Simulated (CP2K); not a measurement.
# PM6 run of SnSiH6 (SMILES [SiH3][SnH3])

What is the vertical electron affinity of SnSiH6 at PM6? 

The results are computed with CP2K 2026.2.

5 further runs of the same task are left out: 2 that didn't finish, 3 set aside as unsound or not needed. Runs told in other sessions of the task aren't counted.

## Step 1: The system as given

SnSiH6: 8 atoms, total charge 0, spin state singlet. SMILES: `[SiH3][SnH3]`. Geometry: relaxed at PBE0-D4/def2-TZVP.

Bond lengths: Si1–Sn2 2.560 Å, Si1–H3 1.487 Å, Si1–H4 1.487 Å, Si1–H5 1.487 Å, Sn2–H6 1.708 Å, Sn2–H7 1.708 Å, Sn2–H8 1.708 Å. Some angles: Si1–Sn2–H6 110.7°, Si1–Sn2–H7 110.8°, Si1–Sn2–H8 110.8°, Sn2–Si1–H3 110.2°, Sn2–Si1–H4 110.2°, Sn2–Si1–H5 110.2°, H6–Sn2–H7 108.2°, H6–Sn2–H8 108.2°, H7–Sn2–H8 108.2°, H3–Si1–H4 108.8°.

## Step 2: The energy at PM6

qs.inp reads:

```
&GLOBAL
   PROJECT qs
   RUN_TYPE ENERGY
   PRINT_LEVEL MEDIUM
&END GLOBAL
&FORCE_EVAL
   METHOD QUICKSTEP
   &DFT
      &QS
         METHOD PM6
         EPS_DEFAULT 1.0E-10
         &SE
            &COULOMB
               CUTOFF [angstrom] 50
               RC_RANGE [angstrom] 0
            &END COULOMB
            &EXCHANGE
               CUTOFF [angstrom] 50
               RC_RANGE [angstrom] 0
            &END EXCHANGE
         &END SE
      &END QS
      &POISSON
         PERIODIC NONE
         POISSON_SOLVER ANALYTIC
      &END POISSON
      &SCF
         SCF_GUESS ATOMIC
         EPS_SCF 1.0E-06
         MAX_SCF 80
         ADDED_MOS 8
         &DIAGONALIZATION
            ALGORITHM STANDARD
         &END DIAGONALIZATION
         &MIXING
            METHOD DIRECT_P_MIXING
            ALPHA 0.4
         &END MIXING
      &END SCF
      &PRINT
         &MOMENTS
            PERIODIC F
            REFERENCE COM
            MAX_MOMENT 1
         &END MOMENTS
         &MO ON
            ENERGIES T
            OCCUPATION_NUMBERS T
            NDIGITS 6
            &EACH
               QS_SCF 0
            &END EACH
            ADD_LAST NUMERIC
         &END MO
         &HIRSHFELD OFF
         &END HIRSHFELD
      &END PRINT
   &END DFT
   &SUBSYS
      &CELL
         ABC 20.3 18.7 20
         PERIODIC NONE
      &END CELL
      &COORD
         Si     9.425200     9.548150     8.821900
         Sn    10.658800     9.297450    11.051500
         H      7.976700     9.782050     9.061500
         H      9.582100     8.314850     8.006700
         H      9.975500    10.699250     8.058700
         H     10.497500    10.712750    11.993300
         H     12.323300     9.016150    10.794500
         H     10.029900     7.987250    11.948000
      &END COORD
   &END SUBSYS
&END FORCE_EVAL
```

Run with:

```sh
$ OMP_NUM_THREADS=1 cp2k.psmp qs.inp > qs.out
```

Standard output:

```text
CP2K| version string:                                       CP2K version 2026.2
[...]
 GLOBAL| Method name                                                        CP2K
[...]
 GLOBAL| Run type                                                         ENERGY
[...]
                             - Atoms:                                          8
[...]
                             - Spherical basis functions:                     19
[...]
 Number of electrons:                                                         14
[...]
     1 P_Mix/Diag. 0.40E+00    0.0     0.81741106        -5.2313510047 -5.23E+00
[...]
    16 DIIS/Diag.  0.37E-07    0.0     0.00000086        -8.4221527490 -2.36E-12
  *** SCF run converged in    16 steps ***
  Core-core repulsion energy [eV]:                            388.49546955650231
  Core Hamiltonian energy [eV]:                              -314.75529646439139
  Two-electron integral energy [eV]:                         -605.83720888506195
  Electronic energy [eV]:                                    -617.67390090692231
  Total energy [eV]:                                         -229.17843135042003
  Atomic reference energy [eV]:                               228.63669024456877
  Heat of formation [kcal/mol]:                               -12.49284767379504
[...]
 SE_DIPOLE| Moment [Debye]         -0.20726655       0.04281768      -0.37380557
 SE_DIPOLE| Derivative [a.u.]       0.00000000       0.00000000       0.00000000
 ENERGY| Total FORCE_EVAL ( QS ) energy [hartree]             -8.422152748957011
[...]
```

It took 0.2 s on 1 thread of Arm Neoverse V2, shared host.

## Step 3: The doublet anion

qs.inp reads:

```
&FORCE_EVAL
  METHOD Quickstep
  &DFT
    CHARGE -1
    MULTIPLICITY 2
    LSD T
    ! Quickstep
    &QS
      METHOD PM6
      EPS_DEFAULT 1.0E-10
      &SE
        &COULOMB
          CUTOFF [angstrom] 50
          RC_RANGE [angstrom] 0
        &END COULOMB
        &EXCHANGE
          CUTOFF [angstrom] 50
          RC_RANGE [angstrom] 0
        &END EXCHANGE
      &END SE
    &END QS
    &POISSON
      PERIODIC NONE
      POISSON_SOLVER ANALYTIC
    &END POISSON
    ! SCF settings
    &SCF
      SCF_GUESS ATOMIC
      EPS_SCF 1.0E-06
      MAX_SCF 80
      ADDED_MOS 8
      &DIAGONALIZATION
        ALGORITHM STANDARD
      &END DIAGONALIZATION
      &MIXING
        METHOD DIRECT_P_MIXING
        ALPHA 0.4
      &END MIXING
    &END SCF
    ! extra output
    &PRINT
      &MOMENTS
        PERIODIC F
        REFERENCE COM
        MAX_MOMENT 1
      &END MOMENTS
      &MO ON
        ENERGIES T
        OCCUPATION_NUMBERS T
        NDIGITS 6
        &EACH
          QS_SCF 0
        &END EACH
        ADD_LAST NUMERIC
      &END MO
      &HIRSHFELD OFF
      &END HIRSHFELD
    &END PRINT
  &END DFT
  ! atoms, cell and kinds
  &SUBSYS
    &CELL
      ABC 20.3 18.7 20
      PERIODIC NONE
    &END CELL
    &COORD
      Si     9.425200     9.548150     8.821900
      Sn    10.658800     9.297450    11.051500
      H      7.976700     9.782050     9.061500
      H      9.582100     8.314850     8.006700
      H      9.975500    10.699250     8.058700
      H     10.497500    10.712750    11.993300
      H     12.323300     9.016150    10.794500
      H     10.029900     7.987250    11.948000
    &END COORD
  &END SUBSYS
&END FORCE_EVAL

&GLOBAL
  PROJECT_NAME qs
  RUN_TYPE ENERGY
  PRINT_LEVEL MEDIUM
&END GLOBAL
```

Run with:

```sh
$ OMP_NUM_THREADS=1 cp2k.psmp -i qs.inp -o qs.out
```

Standard output:

```text
CP2K| version string:                                       CP2K version 2026.2
[...]
 GLOBAL| Method name                                                        CP2K
[...]
 GLOBAL| Run type                                                         ENERGY
[...]
                             - Atoms:                                          8
[...]
                             - Spherical basis functions:                     19
[...]
 Number of electrons:                                                          8
[...]
     1 P_Mix/Diag. 0.40E+00    0.0     0.46034167        -5.2687525074 -5.27E+00
[...]
    19 DIIS/Diag.  0.22E-06    0.0     0.00000046        -8.4253317936 -1.59E-11
  *** SCF run converged in    19 steps ***
  Core-core repulsion energy [eV]:                            388.49546955650231
  Core Hamiltonian energy [eV]:                              -336.16363206791601
  Two-electron integral energy [eV]:                         -563.19355008503044
  Electronic energy [eV]:                                    -617.76040711043129
  Total energy [eV]:                                         -229.26493755392889
  Atomic reference energy [eV]:                               228.63669024456877
  Heat of formation [kcal/mol]:                               -14.48772827562130
[...]
 SE_DIPOLE| Moment [Debye]         -2.90254024       0.58833322      -5.24709233
 SE_DIPOLE| Derivative [a.u.]       0.00000000       0.00000000       0.00000000
 ENERGY| Total FORCE_EVAL ( QS ) energy [hartree]             -8.425331793579103
[...]
```

Wall time 0.22 s (1 thread of Arm Neoverse V2, shared host).

## Step 4: Outcome

At PM6:

| quantity | value |
| --- | --- |
| singlet SnSiH6: total energy | -8.42215 Eh |
| singlet SnSiH6: dipole moment | 0.43 D |
| singlet SnSiH6: HOMO energy | -9.53 eV |
| singlet SnSiH6: LUMO energy | 0.10 eV |
| singlet SnSiH6: HOMO–LUMO gap | 9.63 eV |
| singlet SnSiH6: heat of formation | -12.5 kcal/mol |
| doublet anion: total energy | -8.42533 Eh |
| doublet anion: HOMO energy (highest over α and β) | -0.27 eV |
| doublet anion: LUMO energy (lowest over α and β) | 5.38 eV |
| doublet anion: heat of formation | -14.5 kcal/mol |
| vertical electron affinity (to the doublet anion) | 0.087 eV |

What this shows: At fixed nuclei the extra electron is bound by 0.09 eV (2.0 kcal/mol). A minimal valence basis can't be trusted even for the sign of an electron affinity.
